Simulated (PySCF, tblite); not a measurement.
# C2H5B3: changes of charge

Aim: compute the changes of charge of C2H5B3.

Programs: tblite 0.8.0 and PySCF 2.14.0, with routines of our own; each step states its level. All values are computed. Atoms count from 0.

### 1 The system as given

10 atoms, charge 0, multiplicity 1; geometry from: start built from the parent or by distance geometry.

### 2 Geometry optimisation with GFN2-xTB

What the job is given:

```
{"job": {"kind": "relax", "xc": "GFN2-xTB", "basis": "xTB"}, "charge": 0, "multiplicity": 1}
B      0.142400     0.675500     0.821500
B      0.662300    -0.826300    -0.141200
C      0.694700     0.627000    -0.623400
C     -0.679800    -0.620100     0.606000
B     -0.802500     0.149500    -0.697100
H      0.250800     1.413500     1.708100
H      1.397800    -1.727800    -0.256500
H      1.338500     1.252400    -1.222900
H     -1.318000    -1.250500     1.226600
H     -1.668500     0.316000    -1.466000
```

On the command line:

```console
$ OMP_NUM_THREADS=1 python redox_run.py task.json out
```

One launch serves the whole session: the jobs run in the order shown.

Log:

```text
step      E/eV     max force
  0    -285.17938    1.450
  1    -285.20003    0.734
  2    -285.20673    0.206
  3    -285.20951    0.141
  4    -285.21058    0.082
  5    -285.21089    0.053
  6    -285.21117    0.051
  7    -285.21139    0.060
  8    -285.21150    0.031
  9    -285.21155    0.017
 10    -285.21158    0.025
 11    -285.21161    0.030
 12    -285.21164    0.017
 13    -285.21165    0.011
 14    -285.21166    0.012
 15    -285.21167    0.017
 16    -285.21168    0.014
 17    -285.21168    0.006
```

The steps of the relaxation:

```
step  energy from step 0 (eV)  largest force (eV/Å)
   0                   0.0000                1.4504
   1                  -0.0207                0.7341
   2                  -0.0274                0.2060
   3                  -0.0301                0.1415
   4                  -0.0312                0.0822
   5                  -0.0315                0.0534
   6                  -0.0318                0.0513
   7                  -0.0320                0.0602
   8                  -0.0321                0.0307
   9                  -0.0322                0.0169
  10                  -0.0322                0.0248
  11                  -0.0322                0.0305
  12                  -0.0323                0.0174
  13                  -0.0323                0.0107
  14                  -0.0323                0.0115
  15                  -0.0323                0.0171
  16                  -0.0323                0.0140
  17                  -0.0323                0.0058
```

Close pairs (by a distance rule), those that changed most:

```csv
bond,before (Å),after (Å),change (Å)
C3–B4,1.518,1.555,+0.037
B1–C2,1.532,1.555,+0.023
B1–B4,1.846,1.869,+0.023
C2–B4,1.573,1.555,-0.018
C3–H8,1.091,1.074,-0.017
B0–B1,1.858,1.869,+0.011
B4–H9,1.170,1.161,-0.009
B1–H6,1.169,1.161,-0.008
```

The final coordinates are the input of the step that follows.

### 3 Vibrational analysis with GFN2-xTB

What the job is given:

```
{"job": {"kind": "ir", "xc": "GFN2-xTB", "basis": "xTB"}, "charge": 0, "multiplicity": 1}
B      0.128770     0.680136     0.824454
B      0.675103    -0.833825    -0.126048
C      0.678340     0.637365    -0.629685
C     -0.674050    -0.636087     0.621402
B     -0.798023     0.156097    -0.710953
H      0.263788     1.412854     1.715258
H      1.398972    -1.732183    -0.258281
H      1.326975     1.247967    -1.230303
H     -1.323224    -1.246849     1.221091
H     -1.658875     0.323833    -1.471991
```

Log:

```text
mode    cm-1     km/mol
  1     456.1      0.61
  2     456.5      0.60
  3     675.1      0.00
  4     682.4      0.00
  5     717.0     84.20
  6     717.3     84.57
  7     719.4      0.01
  8     719.8      0.02
  9     775.4      9.93
 10     809.0      0.00
 11     809.2      0.00
 12     905.3      0.44
 13     905.4      0.44
 14     997.8      0.00
 15     997.9      0.00
 16    1104.9     15.95
 17    1105.0     15.90
 18    1206.4      0.00
 19    1262.5     40.40
 20    2700.8    235.54
 21    2701.4    233.90
 22    2711.3      0.44
 23    3133.1    138.50
 24    3139.1      1.07
ZPE 181.881  H(298)-E 196.202  G(298)-E 117.228 kJ/mol  S 264.88 J/(mol K)
```

Which atoms move in the most intense modes:

```
cm⁻¹  km/mol                               atoms
 717    84.2           H9 41 %, H6 21 %, B4 17 %
 717    84.6           H5 40 %, H6 22 %, B0 17 %
1105    15.9  C2 18 %, C3 18 %, B0 17 %, B4 14 %
1105    15.9  B1 21 %, C2 18 %, C3 18 %, H7 14 %
1262    40.4  C2 23 %, C3 23 %, B4 16 %, B1 16 %
2701   235.5                    H5 59 %, H6 29 %
2701   233.9                    H9 54 %, H6 32 %
3133   138.5                    H7 54 %, H8 38 %
```

### 4 Optimising the geometry at PBE-D3(BJ)/def2-SVP

Settings changed since step 3:

```diff
@@ -1,2 +1,2 @@
-{"job": {"kind": "ir", "xc": "GFN2-xTB", "basis": "xTB"}, "charge": 0, "multiplicity": 1}
+{"job": {"xc": "PBE", "basis": "def2-SVP", "d3": "d3bj", "grid": 1, "kind": "geom"}, "charge": 0, "multiplicity": 1}
 B      0.128770     0.680136     0.824454
```

Log:

```text
step   0  E = -153.43013374  max force = 0.021105
step   1  E = -153.43379617  max force = 0.007171
step   2  E = -153.43416764  max force = 0.002087
step   3  E = -153.43421154  max force = 0.000127
step   4  E = -153.43421307  max force = 0.000026
optimisation converged
```

It took 14 s on 1 thread of Arm Neoverse V2, shared host.

The steps of the relaxation:

```
step  energy from step 0 (eV)  largest force component (eV/Å)
   0                   0.0000                          1.0853
   1                  -0.0997                          0.3687
   2                  -0.1098                          0.1073
   3                  -0.1110                          0.0065
   4                  -0.1110                          0.0013
```

Distances of close pairs at the start and the end, largest changes first:

| bond | before (Å) | after (Å) | change (Å) |
| --- | --- | --- | --- |
| B4–H9 | 1.161 | 1.205 | +0.044 |
| B1–H6 | 1.161 | 1.205 | +0.044 |
| B0–H5 | 1.161 | 1.205 | +0.044 |
| B0–B1 | 1.869 | 1.846 | -0.023 |
| B1–B4 | 1.869 | 1.847 | -0.022 |
| B0–B4 | 1.868 | 1.847 | -0.022 |
| C3–H8 | 1.074 | 1.092 | +0.018 |
| C2–H7 | 1.074 | 1.092 | +0.017 |

The end geometry stands in the next job.

```
                         at the end point                value
  point group (found at 0.08 Å tolerance)                  D3h
rotational constants (GHz, main isotopes)  9.511, 7.445, 7.444
                        dipole moment (D)                 0.00
```

### 5 Single point (C2H5B3): r2SCAN-D3(BJ)/ma-def2-SVP

Geometry: PBE-D3(BJ)/def2-SVP.

What the job is given:

```
{"job": {"kind": "sp", "xc": "r2SCAN", "basis": "ma-def2-SVP", "d3": "d3bj", "grid": 3}, "charge": 0, "multiplicity": 1}
B      0.131389     0.672272     0.814244
B      0.666606    -0.823051    -0.127594
C      0.687409     0.650460    -0.645211
C     -0.683750    -0.648077     0.637375
B     -0.792582     0.154097    -0.698281
H      0.277292     1.430882     1.739175
H      1.418083    -1.754831    -0.266772
H      1.343560     1.271364    -1.258298
H     -1.339788    -1.269129     1.250485
H     -1.690170     0.326773    -1.483630
```

Log:

```text
coarse grid: 38264 points
cycle   1  E = -153.5119924830  dE =  6.216e-01  |g| = 4.152e-01  |ddm| = 3.750e+00
cycle   2  E = -153.4697672882  dE =  4.223e-02  |g| = 5.696e-01  |ddm| = 1.191e+00
cycle   3  E = -153.5626092245  dE = -9.284e-02  |g| = 2.529e-02  |ddm| = 6.342e-01
cycle   4  E = -153.5627812537  dE = -1.720e-04  |g| = 1.305e-02  |ddm| = 7.099e-02
cycle   5  E = -153.5628297490  dE = -4.850e-05  |g| = 2.768e-03  |ddm| = 2.186e-02
cycle   6  E = -153.5628320711  dE = -2.322e-06  |g| = 1.427e-04  |ddm| = 7.357e-03
final grid: 119416 points
cycle   7  E = -153.5631896997  dE = -6.902e-07  |g| = 1.026e-03  |ddm| = 1.250e-02
cycle   8  E = -153.5631895329  dE =  1.668e-07  |g| = 1.285e-03  |ddm| = 3.776e-03
cycle   9  E = -153.5631900321  dE = -4.992e-07  |g| = 1.333e-04  |ddm| = 2.086e-03
cycle  10  E = -153.5631900355  dE = -3.370e-09  |g| = 7.773e-05  |ddm| = 2.831e-04
converged SCF energy = -153.5631900355
```

Wall time 8 s (1 thread of Arm Neoverse V2, shared host).

### 6 Single point (C2H5B3+ (doublet)): r2SCAN-D3(BJ)/ma-def2-SVP

Geometry: PBE-D3(BJ)/def2-SVP, that of another charge or spin state.

Settings changed since step 5:

```diff
@@ -1,2 +1,2 @@
-{"job": {"kind": "sp", "xc": "r2SCAN", "basis": "ma-def2-SVP", "d3": "d3bj", "grid": 3}, "charge": 0, "multiplicity": 1}
+{"job": {"kind": "sp", "xc": "r2SCAN", "basis": "ma-def2-SVP", "d3": "d3bj", "grid": 3}, "charge": 1, "multiplicity": 2}
 B      0.131389     0.672272     0.814244
```

Log:

```text
final grid: 119416 points
cycle   1  E = -153.1646143230  dE =  9.064e-10  |g| = 4.179e-05  |ddm| = 7.421e-05
converged SCF energy = -153.1646143230
```

It took 62 s on 1 thread of Arm Neoverse V2, shared host.

### 7 Relaxing the molecule with GFN2-xTB

This step treats C2H5B3+ (doublet).

What the job is given:

```
{"job": {"kind": "relax", "xc": "GFN2-xTB", "basis": "xTB"}, "charge": 1, "multiplicity": 2}
B      0.147600     0.666200     0.809000
B      0.655900    -0.814400    -0.150600
C      0.704900     0.642800    -0.642000
C     -0.686200    -0.633500     0.616800
B     -0.795800     0.150300    -0.686900
H      0.266300     1.429200     1.730400
H      1.418500    -1.749000    -0.277800
H      1.355000     1.280400    -1.253300
H     -1.330800    -1.276000     1.249300
H     -1.699500     0.324100    -1.478300
```

Log:

```text
step      E/eV     max force
  0    -271.04766    2.132
  1    -271.15218    1.139
  2    -271.17221    0.299
  3    -271.18150    0.223
  4    -271.18943    0.390
  5    -271.19402    0.299
  6    -271.19960    0.264
  7    -271.20545    0.385
  8    -271.21355    0.403
  9    -271.21987    0.323
 10    -271.22525    0.177
 11    -271.22834    0.223
 12    -271.23479    0.299
 13    -271.24014    0.277
 14    -271.24484    0.207
 15    -271.24786    0.162
 16    -271.24984    0.121
 17    -271.25065    0.076
 18    -271.25098    0.049
 19    -271.25123    0.051
 20    -271.25144    0.061
 21    -271.25157    0.038
 22    -271.25163    0.016
 23    -271.25166    0.018
 24    -271.25171    0.027
 25    -271.25176    0.028
 26    -271.25181    0.021
 27    -271.25184    0.017
 28    -271.25186    0.015
 29    -271.25188    0.017
 30    -271.25190    0.016
 31    -271.25194    0.021
 32    -271.25198    0.022
 33    -271.25203    0.022
 34    -271.25209    0.026
 35    -271.25216    0.024
 36    -271.25224    0.030
 37    -271.25232    0.031
 38    -271.25242    0.036
 39    -271.25255    0.045
 40    -271.25276    0.047
 41    -271.25307    0.077
 42    -271.25349    0.089
 43    -271.25396    0.085
 44    -271.25374    0.129
 45    -271.25457    0.058
 46    -271.25478    0.049
 47    -271.25511    0.032
 48    -271.25521    0.033
 49    -271.25532    0.033
 50    -271.25543    0.037
 51    -271.25560    0.038
 52    -271.25580    0.032
 53    -271.25601    0.036
 54    -271.25619    0.036
 55    -271.25642    0.036
 56    -271.25663    0.039
 57    -271.25684    0.040
 58    -271.25704    0.039
 59    -271.25724    0.036
 60    -271.25737    0.023
 61    -271.25741    0.012
 62    -271.25742    0.012
 63    -271.25743    0.009
```

Along the way: (not every step is listed)

| step | energy from step 0 (eV) | largest force (eV/Å) |
| --- | --- | --- |
| 0 | 0.0000 | 2.1316 |
| 1 | -0.1045 | 1.1389 |
| 2 | -0.1245 | 0.2994 |
| 3 | -0.1338 | 0.2227 |
| 4 | -0.1418 | 0.3904 |
| 5 | -0.1464 | 0.2990 |
| 6 | -0.1519 | 0.2639 |
| 7 | -0.1578 | 0.3846 |
| 8 | -0.1659 | 0.4027 |
| 13 | -0.1925 | 0.2770 |
| 18 | -0.2033 | 0.0485 |
| 23 | -0.2040 | 0.0184 |
| 28 | -0.2042 | 0.0151 |
| 33 | -0.2044 | 0.0223 |
| 38 | -0.2048 | 0.0360 |
| 43 | -0.2063 | 0.0854 |
| 48 | -0.2075 | 0.0328 |
| 53 | -0.2083 | 0.0365 |
| 58 | -0.2094 | 0.0391 |
| 59 | -0.2096 | 0.0362 |
| 60 | -0.2097 | 0.0231 |
| 61 | -0.2097 | 0.0124 |
| 62 | -0.2098 | 0.0118 |
| 63 | -0.2098 | 0.0091 |

Distances of close pairs at the start and the end, largest changes first:

| bond | before (Å) | after (Å) | change (Å) |
| --- | --- | --- | --- |
| B4–H9 | 1.214 | 1.162 | -0.052 |
| B1–H6 | 1.213 | 1.162 | -0.051 |
| B0–H5 | 1.202 | 1.154 | -0.048 |
| B1–C3 | 1.557 | 1.599 | +0.043 |
| B0–C3 | 1.556 | 1.595 | +0.039 |
| B0–C2 | 1.555 | 1.590 | +0.036 |
| C3–H8 | 1.108 | 1.073 | -0.036 |
| B0–B1 | 1.836 | 1.872 | +0.035 |

The final coordinates are the input of the step that follows.

### 8 Vibrational analysis with GFN2-xTB

What the job is given:

```
{"job": {"kind": "ir", "xc": "GFN2-xTB", "basis": "xTB"}, "charge": 1, "multiplicity": 2}
B      0.129471     0.665478     0.801814
B      0.671175    -0.823487    -0.194348
C      0.702288     0.613368    -0.680896
C     -0.716267    -0.669028     0.585983
B     -0.812031     0.102200    -0.710487
H      0.287789     1.371679     1.700467
H      1.416076    -1.703435    -0.052933
H      1.241597     1.278061    -1.327552
H     -1.260187    -1.344797     1.216899
H     -1.624096     0.530028    -1.422508
```

Log:

```text
mode    cm-1     km/mol
  1     138.5    150.05
  2     213.9      3.00
  3     392.1    188.81
  4     441.6      2.06
  5     468.5     36.07
  6     608.6     14.23
  7     615.5     52.46
  8     626.8      2.96
  9     628.1      9.06
 10     681.9     29.24
 11     757.8      0.29
 12     775.6      8.52
 13     854.6      5.80
 14     892.4     13.46
 15     909.3     20.48
 16     954.9      7.33
 17     965.4     47.80
 18    1165.0     10.78
 19    1181.9      4.52
 20    2654.1    165.16
 21    2666.2     20.81
 22    2790.0      3.41
 23    3156.4      9.70
 24    3157.9     20.71
ZPE 165.665  H(298)-E 184.060  G(298)-E 93.239 kJ/mol  S 304.61 J/(mol K)
```

The strongest bands and the atoms that carry them (share of the mass-weighted mode):

```csv
cm⁻¹,km/mol,atoms
138,150.1,"H5 50 %, H9 19 %"
392,188.8,"H9 39 %, H6 35 %"
468,36.1,"B0 36 %, B4 18 %, B1 17 %"
616,52.5,"H9 35 %, H5 21 %, B0 13 %, H6 12 %"
682,29.2,"C3 18 %, B1 17 %, C2 16 %, B4 15 %"
965,47.8,"B0 27 %, H8 25 %, C3 22 %, C2 10 %"
2654,165.2,"H9 60 %, H6 31 %"
2666,20.8,"H6 60 %, H9 31 %"
```

### 9 Geometry optimisation at PBE-D3(BJ)/def2-SVP

This step treats C₂H₅B₃+ (doublet).

Settings changed since step 8:

```diff
@@ -1,2 +1,2 @@
-{"job": {"kind": "ir", "xc": "GFN2-xTB", "basis": "xTB"}, "charge": 1, "multiplicity": 2}
+{"job": {"xc": "PBE", "basis": "def2-SVP", "d3": "d3bj", "grid": 1, "kind": "geom"}, "charge": 1, "multiplicity": 2}
 B      0.129471     0.665478     0.801814
```

Log:

```text
step   0  E = -153.03037279  max force = 0.025870
step   1  E = -153.03625393  max force = 0.028976
step   2  E = -153.04001490  max force = 0.020498
step   3  E = -153.04659774  max force = 0.012578
step   4  E = -153.03525633  max force = 0.038506
step   5  E = -153.04608808  max force = 0.018778
step   6  E = -153.04921221  max force = 0.002942
step   7  E = -153.04921391  max force = 0.004572
step   8  E = -153.04943031  max force = 0.002824
step   9  E = -153.04948086  max force = 0.001837
step  10  E = -153.04956086  max force = 0.001663
step  11  E = -153.04971842  max force = 0.001950
step  12  E = -153.04984293  max force = 0.001578
step  13  E = -153.04996176  max force = 0.001441
step  14  E = -153.04998555  max force = 0.000968
step  15  E = -153.05000502  max force = 0.000377
step  16  E = -153.05000997  max force = 0.000230
optimisation converged
```

Run time: 72 s. Hardware: 1 thread of Arm Neoverse V2, shared host.

Relaxation path: (the energy doesn't fall at every step)

```
step  energy from step 0 (eV)  largest force component (eV/Å)
   0                   0.0000                          1.3303
   1                  -0.1600                          1.4900
   2                  -0.2624                          1.0540
   3                  -0.4415                          0.6468
   4                  -0.1329                          1.9801
   5                  -0.4276                          0.9656
   6                  -0.5126                          0.1513
   7                  -0.5127                          0.2351
   8                  -0.5186                          0.1452
   9                  -0.5200                          0.0945
  10                  -0.5221                          0.0855
  11                  -0.5264                          0.1003
  12                  -0.5298                          0.0811
  13                  -0.5330                          0.0741
  14                  -0.5337                          0.0498
  15                  -0.5342                          0.0194
  16                  -0.5344                          0.0118
```

Close pairs (by a distance rule), those that changed most:

| bond | before (Å) | after (Å) | change (Å) |
| --- | --- | --- | --- |
| B1–B4 | 1.823 | 1.999 | +0.176 |
| B1–C2 | 1.517 | 1.631 | +0.114 |
| B0–H5 | 1.154 | 1.215 | +0.061 |
| B0–B1 | 1.872 | 1.821 | -0.051 |
| B1–C3 | 1.599 | 1.556 | -0.043 |
| C3–B4 | 1.512 | 1.554 | +0.042 |
| B1–H6 | 1.162 | 1.202 | +0.040 |
| B4–H9 | 1.162 | 1.201 | +0.040 |

The end geometry stands in the next job.

```csv
at the end point,value
point group (found at 0.08 Å tolerance),Cs
"rotational constants (GHz, main isotopes)","9.224, 7.513, 6.922"
⟨S²⟩,0.753
```

### 10 Single point (C₂H₅B₃): r2SCAN-D3(BJ)/ma-def2-SVP

Geometry: PBE-D3(BJ)/def2-SVP, that of another charge or spin state.

What the job is given:

```
{"job": {"kind": "sp", "xc": "r2SCAN", "basis": "ma-def2-SVP", "d3": "d3bj", "grid": 3}, "charge": 0, "multiplicity": 1}
B      0.063845     0.611290     0.867767
B      0.706062    -0.847276    -0.013095
C      0.697433     0.673317    -0.604208
C     -0.732248    -0.724532     0.568598
B     -0.859539     0.210576    -0.665655
H      0.379290     1.537724     1.587710
H      1.520129    -1.704518    -0.229344
H      1.377516     1.296972    -1.200227
H     -1.409069    -1.382365     1.126824
H     -1.670179     0.426447    -1.525592
```

Log:

```text
coarse grid: 38264 points
cycle   1  E = -153.4983092892  dE =  5.012e-01  |g| = 3.851e-01  |ddm| = 3.685e+00
cycle   2  E = -153.4590298071  dE =  3.928e-02  |g| = 5.373e-01  |ddm| = 1.107e+00
cycle   3  E = -153.5423326119  dE = -8.330e-02  |g| = 3.503e-02  |ddm| = 5.987e-01
cycle   4  E = -153.5424697045  dE = -1.371e-04  |g| = 2.979e-02  |ddm| = 9.379e-02
cycle   5  E = -153.5427092386  dE = -2.395e-04  |g| = 8.914e-03  |ddm| = 4.663e-02
cycle   6  E = -153.5427313769  dE = -2.214e-05  |g| = 2.533e-03  |ddm| = 1.452e-02
cycle   7  E = -153.5427332281  dE = -1.851e-06  |g| = 3.114e-04  |ddm| = 4.854e-03
final grid: 119416 points
cycle   8  E = -153.5430137733  dE = -5.762e-07  |g| = 1.050e-03  |ddm| = 1.208e-02
cycle   9  E = -153.5430136100  dE =  1.633e-07  |g| = 1.294e-03  |ddm| = 3.750e-03
cycle  10  E = -153.5430141276  dE = -5.176e-07  |g| = 1.056e-04  |ddm| = 2.049e-03
cycle  11  E = -153.5430141293  dE = -1.656e-09  |g| = 7.465e-05  |ddm| = 2.281e-04
converged SCF energy = -153.5430141293
```

Wall time 9.4 s (1 thread of Arm Neoverse V2, shared host).

### 11 Single point (C₂H₅B₃+ (doublet)): r2SCAN-D3(BJ)/ma-def2-SVP

Geometry: PBE-D3(BJ)/def2-SVP.

Settings changed since step 10:

```diff
@@ -1,2 +1,2 @@
-{"job": {"kind": "sp", "xc": "r2SCAN", "basis": "ma-def2-SVP", "d3": "d3bj", "grid": 3}, "charge": 0, "multiplicity": 1}
+{"job": {"kind": "sp", "xc": "r2SCAN", "basis": "ma-def2-SVP", "d3": "d3bj", "grid": 3}, "charge": 1, "multiplicity": 2}
 B      0.063845     0.611290     0.867767
```

Log:

```text
final grid: 119416 points
cycle   1  E = -153.1769804462  dE =  6.922e-09  |g| = 1.423e-04  |ddm| = 3.485e-04
cycle   2  E = -153.1769804254  dE =  2.080e-08  |g| = 2.271e-04  |ddm| = 5.379e-04
cycle   3  E = -153.1769804600  dE = -3.458e-08  |g| = 1.942e-05  |ddm| = 3.328e-04
cycle   4  E = -153.1769804602  dE = -2.234e-10  |g| = 4.413e-06  |ddm| = 2.481e-05
converged SCF energy = -153.1769804602
```

It took 91 s on 1 thread of Arm Neoverse V2, shared host.

### 12 Single point (C₂H₅B₃): r2SCAN-D3(BJ)/ma-def2-SVP in acetonitrile

Geometry: PBE-D3(BJ)/def2-SVP.

What the job is given:

```
{"job": {"kind": "sp", "xc": "r2SCAN", "basis": "ma-def2-SVP", "d3": "d3bj", "grid": 3, "solvent": "acetonitrile"}, "charge": 0, "multiplicity": 1}
B      0.131389     0.672272     0.814244
B      0.666606    -0.823051    -0.127594
C      0.687409     0.650460    -0.645211
C     -0.683750    -0.648077     0.637375
B     -0.792582     0.154097    -0.698281
H      0.277292     1.430882     1.739175
H      1.418083    -1.754831    -0.266772
H      1.343560     1.271364    -1.258298
H     -1.339788    -1.269129     1.250485
H     -1.690170     0.326773    -1.483630
```

Log:

```text
final grid: 119416 points
cycle   1  E = -153.5646890616  dE = -8.873e-05  |g| = 5.429e-03  |ddm| = 9.974e-02
cycle   2  E = -153.5646888377  dE =  2.239e-07  |g| = 5.778e-03  |ddm| = 1.944e-02
cycle   3  E = -153.5646989137  dE = -1.008e-05  |g| = 6.008e-04  |ddm| = 8.886e-03
cycle   4  E = -153.5646990034  dE = -8.972e-08  |g| = 2.799e-04  |ddm| = 1.629e-03
cycle   5  E = -153.5646990223  dE = -1.894e-08  |g| = 1.214e-04  |ddm| = 4.904e-04
cycle   6  E = -153.5646990256  dE = -3.281e-09  |g| = 5.671e-05  |ddm| = 2.541e-04
converged SCF energy = -153.5646990256
```

It took 6.9 s on 1 thread of Arm Neoverse V2, shared host; peak memory 0.52 GiB.

### 13 Single point (C2H5B3+ (doublet)): r2SCAN-D3(BJ)/ma-def2-SVP in acetonitrile

Geometry: PBE-D3(BJ)/def2-SVP.

What the job is given:

```
{"job": {"kind": "sp", "xc": "r2SCAN", "basis": "ma-def2-SVP", "d3": "d3bj", "grid": 3, "solvent": "acetonitrile"}, "charge": 1, "multiplicity": 2}
B      0.063845     0.611290     0.867767
B      0.706062    -0.847276    -0.013095
C      0.697433     0.673317    -0.604208
C     -0.732248    -0.724532     0.568598
B     -0.859539     0.210576    -0.665655
H      0.379290     1.537724     1.587710
H      1.520129    -1.704518    -0.229344
H      1.377516     1.296972    -1.200227
H     -1.409069    -1.382365     1.126824
H     -1.670179     0.426447    -1.525592
```

Log:

```text
final grid: 119416 points
cycle   1  E = -153.2644533078  dE = -2.460e-04  |g| = 9.619e-03  |ddm| = 1.568e-01
cycle   2  E = -153.2643643492  dE =  8.896e-05  |g| = 1.586e-02  |ddm| = 4.580e-02
cycle   3  E = -153.2645132280  dE = -1.489e-04  |g| = 2.965e-03  |ddm| = 2.063e-02
cycle   4  E = -153.2645181399  dE = -4.912e-06  |g| = 1.053e-03  |ddm| = 5.079e-03
cycle   5  E = -153.2645188009  dE = -6.610e-07  |g| = 1.294e-04  |ddm| = 2.243e-03
cycle   6  E = -153.2645188207  dE = -1.980e-08  |g| = 1.045e-04  |ddm| = 1.056e-03
cycle   7  E = -153.2645188285  dE = -7.782e-09  |g| = 3.522e-05  |ddm| = 1.982e-04
converged SCF energy = -153.2645188285
```

Wall time 14 s (1 thread of Arm Neoverse V2, shared host); peak memory 0.52 GiB.

(Part 1 of 2 ends here.)
